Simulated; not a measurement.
## CH5AlSeSi, SMILES [AlH2][CH]1[SiH2][Se]1: a polarisability from point charges, step by step

Program: an electronic-structure code, Python API.

Notebook, run cell by cell (the value of a cell's last expression is shown):

In [1]:
```python
import dft as az
import numpy as np
```

In [2]:
```python
geometry_ang = [
    ("Al", (-0.2377, 1.5115, -0.6085)),
    ("C", (0.4646, -0.2878, -0.5346)),
    ("Si", (0.0772, -1.137, 1.026)),
    ("Se", (-0.7449, -1.6156, -1.0522)),
    ("H", (-0.552, 2.2331, -2.0555)),
    ("H", (-0.7195, 2.3182, 0.7222)),
    ("H", (1.5122, -0.4817, -0.9252)),
    ("H", (1.1436, -2.1246, 1.4398)),
    ("H", (-0.8551, -0.4623, 1.9709)),
]
molecule = az.Crystal.molecule()
for symbol, xyz in geometry_ang:
    molecule = molecule.atom(symbol, xyz)
```

In [3]:
```python
calculation = (
    molecule.calculation()
    .basis(gaussian="def2-SVPD")  # the orbital basis, by name
    .functional("CAM-B3LYP")
    .scf(lower_state_search="standard")
    .forces()  # eV per angstrom
)
# charges +q and -q at -R and +R make a nearly even field 2 k q / R^2 at the centre
centre = np.mean([site.position_ang for site in molecule.cartesian_sites], axis=0)
field = 2 * 14.399645 * 3.0 / 40.0 ** 2
```

In [4]:
```python
def dipole(axis, sign):
    arm = 40.0 * np.eye(3)[axis]
    pair = [{"charge": sign * 3.0, "position_ang": (centre - arm).tolist()}, {"charge": -sign * 3.0, "position_ang": (centre + arm).tolist()}]
    deck = calculation.input().set(az.key.basis.gaussian.point_charges, pair)
    return np.array(az.Session.from_dict(deck).plan().execute().report["charge_distribution"]["dipole_moment_e_ang"])
```

In [5]:
```python
print(f"field {field:.4f} V/A")
alpha = np.array([(dipole(axis, 1) - dipole(axis, -1)) / (2 * field) * 14.399645 for axis in range(3)])
print("polarisability tensor (A^3)")
print(np.array2string(alpha, precision=3, suppress_small=True))
print(f"mean {np.trace(alpha) / 3:.3f} A^3 = {np.trace(alpha) / 3 / 0.14818471:.2f} bohr^3")
```
```text
field 0.0540 V/A
polarisability tensor (A^3)
[[11.797 -0.07   1.03 ]
 [-0.075 15.545 -0.169]
 [ 1.032 -0.172 15.085]]
mean 14.143 A^3 = 95.44 bohr^3
```

Notes:
- The settings weren't tested for convergence.
- The geometry is a force-field or estimated start, not a minimum of this method, and the basis set is short of its limit. The field of two point charges is only nearly even.
- Finished in 74 s on 1 thread of Arm Neoverse V1 (shared host), peak memory 0.57 GiB.

(Lines on the test bed's own set-up are left out of the output.)
